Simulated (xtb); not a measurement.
# C2H8GeN (SMILES CN[CH][GeH3]): GFN2-xTB

What is the vertical doublet–quartet gap of C2H8GeN at GFN2-xTB? 

The results are computed with xtb 6.7.1.

13 further runs of the same task are left out: 13 set aside as unsound or not needed.

## 1. The system as given

The species is C2H8GeN (12 atoms), meant as a doublet with charge 0. SMILES: `CN[CH][GeH3]`. The shape comes from GFN2-xTB, which is rough for such elements, and wasn't checked as a minimum. This is one conformer, not always the lowest.

Bond lengths: C1–N2 1.439 Å, N2–C3 1.381 Å, C3–Ge4 1.903 Å, C1–H5 1.089 Å, C1–H6 1.090 Å, C1–H7 1.098 Å, N2–H8 1.012 Å, C3–H9 1.081 Å, Ge4–H10 1.503 Å, Ge4–H11 1.490 Å, Ge4–H12 1.509 Å. Some angles: C1–N2–C3 120.4°, N2–C3–Ge4 120.9°, C1–N2–H8 114.3°, C3–N2–H8 113.6°, N2–C1–H5 108.9°, N2–C1–H6 109.3°, N2–C1–H7 112.7°, N2–C3–H9 114.0°, Ge4–C3–H9 121.3°, C3–Ge4–H10 109.2°.

## 2. Energy and gradient at GFN2-xTB

input.xyz reads:

```xyz
12

C     -1.32081     1.46214     0.63235
N     -0.37053     0.71740    -0.15081
C     -0.04220    -0.57825     0.19627
Ge     1.38836    -1.48823    -0.66791
H     -2.17992     0.82619     0.84270
H     -1.65474     2.33043     0.06348
H     -0.90492     1.80780     1.58820
H      0.41843     1.26216    -0.47604
H     -0.84298    -1.12120     0.67763
H      2.62796    -0.64115    -0.59384
H      1.64733    -2.78194     0.02488
H      1.23401    -1.79536    -2.13692
```

Launch:

```
$ xtb --grad --gfn2 -u 1 --parallel 1 -- input.xyz | tee run.log
```

What it wrote:

```text
* xtb version 6.7.1
[...]
          :  # basis functions                  30          :
[...]
          :  # electrons                        25          :
[...]
          :  Hamiltonian                  GFN2-xTB          :
[...]
          :  net charge                          0          :
          :  unpaired electrons                  1          :
[...]
   *** convergence criteria satisfied after 11 iterations ***
[...]
         ::                     SUMMARY                     ::
         :::::::::::::::::::::::::::::::::::::::::::::::::::::
         :: total energy             -13.121617379441 Eh    ::
         :: gradient norm              0.000921176792 Eh/a0 ::
         :: HOMO-LUMO gap              4.989516922143 eV    ::
         ::.................................................::
         :: SCC energy               -13.268913957220 Eh    ::
         :: -> isotropic ES            0.004699951579 Eh    ::
         :: -> anisotropic ES          0.003372708102 Eh    ::
         :: -> anisotropic XC          0.007430810808 Eh    ::
         :: -> dispersion             -0.005984737220 Eh    ::
         :: repulsion energy           0.147296577779 Eh    ::
         :: add. restraining           0.000000000000 Eh    ::
         :: total charge              -0.000000000000 e     ::
         :::::::::::::::::::::::::::::::::::::::::::::::::::::
[...]
        13        1.0000           -0.2792045              -7.5975 (HOMO)
        14                         -0.0958431              -2.6080 (LUMO)
[...]
     #   Z          covCN         q      C6AA      α(0)
     1   6          3.689    -0.038    21.450     6.628
     2   7          2.694    -0.144    24.126     7.295
     3   6          2.740    -0.083    30.056     8.976
     4  32          3.725     0.076   170.329    23.430
     5   1          0.925     0.057     2.231     2.336
     6   1          0.924     0.048     2.351     2.398
     7   1          0.923     0.039     2.467     2.456
     8   1          0.860     0.156     1.360     1.827
     9   1          0.926     0.025     2.662     2.551
    10   1          0.937    -0.056     4.228     3.215
    11   1          0.940    -0.039     3.822     3.056
    12   1          0.936    -0.040     3.858     3.071
[...]
     #   Z sym  total        # sym  WBO       # sym  WBO       # sym  WBO
 ---------------------------------------------------------------------------
     1   6      3.979 --     2      1.020     6      0.981     5      0.980
                             7      0.969
     2   7      3.370 --     3      1.341     1      1.020     8      0.948
     3   6      3.571 --     2      1.341     4      1.078     9      0.966
     4  32      3.731 --     3      1.078    11      0.872    10      0.867
                            12      0.850
     5   1      0.997 --     1      0.980
     6   1      0.997 --     1      0.981
     7   1      0.998 --     1      0.969
     8   1      0.976 --     2      0.948
     9   1      0.999 --     3      0.966
    10   1      0.997 --     4      0.867
    11   1      0.998 --     4      0.872
[...]
molecular dipole:
                 x           y           z       tot (Debye)
 q only:       -0.455       0.735       0.196
   full:       -0.532       0.901       0.281       2.754
molecular quadrupole (traceless):
[...]
          | TOTAL ENERGY              -13.121617379441 Eh   |
          | GRADIENT NORM               0.000921176792 Eh/α |
          | HOMO-LUMO GAP               4.989516922143 eV   |
           -------------------------------------------------
[...]
```

Standard error:

```text
normal termination of xtb
```

It took 0.021 s on 1 thread of Arm Neoverse V2, shared host.

## 3. The quartet, same level

xtb.inp reads:

```
$chrg 0
$spin 3
$end
```

in.coord reads:

```
$coord angs
    -1.3208100     1.4621400     0.6323500  C
    -0.3705300     0.7174000    -0.1508100  N
    -0.0422000    -0.5782500     0.1962700  C
     1.3883600    -1.4882300    -0.6679100  Ge
    -2.1799200     0.8261900     0.8427000  H
    -1.6547400     2.3304300     0.0634800  H
    -0.9049200     1.8078000     1.5882000  H
     0.4184300     1.2621600    -0.4760400  H
    -0.8429800    -1.1212000     0.6776300  H
     2.6279600    -0.6411500    -0.5938400  H
     1.6473300    -2.7819400     0.0248800  H
     1.2340100    -1.7953600    -2.1369200  H
$end
```

Launch:

```
$ xtb in.coord --json --gfn2 --input xtb.inp --grad > xtb.out 2> xtb.err
```

What it wrote (excerpt; [...] marks lines left out):

```text
* xtb version 6.7.1
[...]
          :  # basis functions                  30          :
[...]
          :  # electrons                        25          :
[...]
          :  Hamiltonian                  GFN2-xTB          :
[...]
          :  net charge                          0          :
          :  unpaired electrons                  3          :
[...]
   *** convergence criteria satisfied after 25 iterations ***
[...]
         ::                     SUMMARY                     ::
         :::::::::::::::::::::::::::::::::::::::::::::::::::::
         :: total energy             -12.794788396213 Eh    ::
         :: gradient norm              0.132731056754 Eh/a0 ::
         :: HOMO-LUMO gap              0.084546091942 eV    ::
         ::.................................................::
         :: SCC energy               -12.942084973992 Eh    ::
         :: -> isotropic ES            0.006822911309 Eh    ::
         :: -> anisotropic ES          0.001822296765 Eh    ::
         :: -> anisotropic XC          0.006841548771 Eh    ::
         :: -> dispersion             -0.005831998381 Eh    ::
         :: repulsion energy           0.147296577779 Eh    ::
         :: add. restraining           0.000000000000 Eh    ::
         :: total charge              -0.000000000002 e     ::
         :::::::::::::::::::::::::::::::::::::::::::::::::::::
[...]
        14        0.8369           -0.0642365              -1.7480 (HOMO)
        15        0.1631           -0.0611295              -1.6634 (LUMO)
[...]
molecular dipole:
                 x           y           z       tot (Debye)
 q only:       -0.266       0.660       0.151
   full:       -0.477       0.470       0.718       2.496
molecular quadrupole (traceless):
[...]
          | TOTAL ENERGY              -12.794788396213 Eh   |
          | GRADIENT NORM               0.132731056754 Eh/α |
          | HOMO-LUMO GAP               0.084546091942 eV   |
           -------------------------------------------------
[...]
```

Standard error:

```text
normal termination of xtb
```

It took 0.021 s on 1 thread of Arm Neoverse V2, shared host.

## 4. What came out

Level: GFN2-xTB.

| quantity | value |
| --- | --- |
| doublet: total energy | -13.12162 Eh |
| doublet: dipole moment | 2.75 D |
| doublet: HOMO energy (partly filled) | -7.60 eV |
| doublet: LUMO energy | -2.61 eV |
| doublet: dispersion energy | -15.71 kJ/mol |
| doublet: largest force on an atom | 0.030 eV/Å |
| doublet: mean polarisability (D4 model) | 67.2 bohr³ |
| quartet: total energy | -12.79479 Eh |
| quartet: dipole moment | 2.50 D |
| quartet: HOMO energy (partly filled) | -1.75 eV |
| quartet: LUMO energy | -1.66 eV |
| quartet: dispersion energy | -15.31 kJ/mol |
| quartet: largest force on an atom | 4.894 eV/Å |
| quartet: mean polarisability (D4 model) | 66.5 bohr³ |
| vertical energy of the quartet above the doublet | 8.893 eV |

In words: The method runs without spin polarisation, so open shells lack the exchange term that lowers high spin: such gaps come out too high and can have the wrong sign. At this shape the quartet lies 8.89 eV (858 kJ/mol) above the doublet. Mulliken charges (quartet) run from -0.16 on N2 to +0.15 on H8.
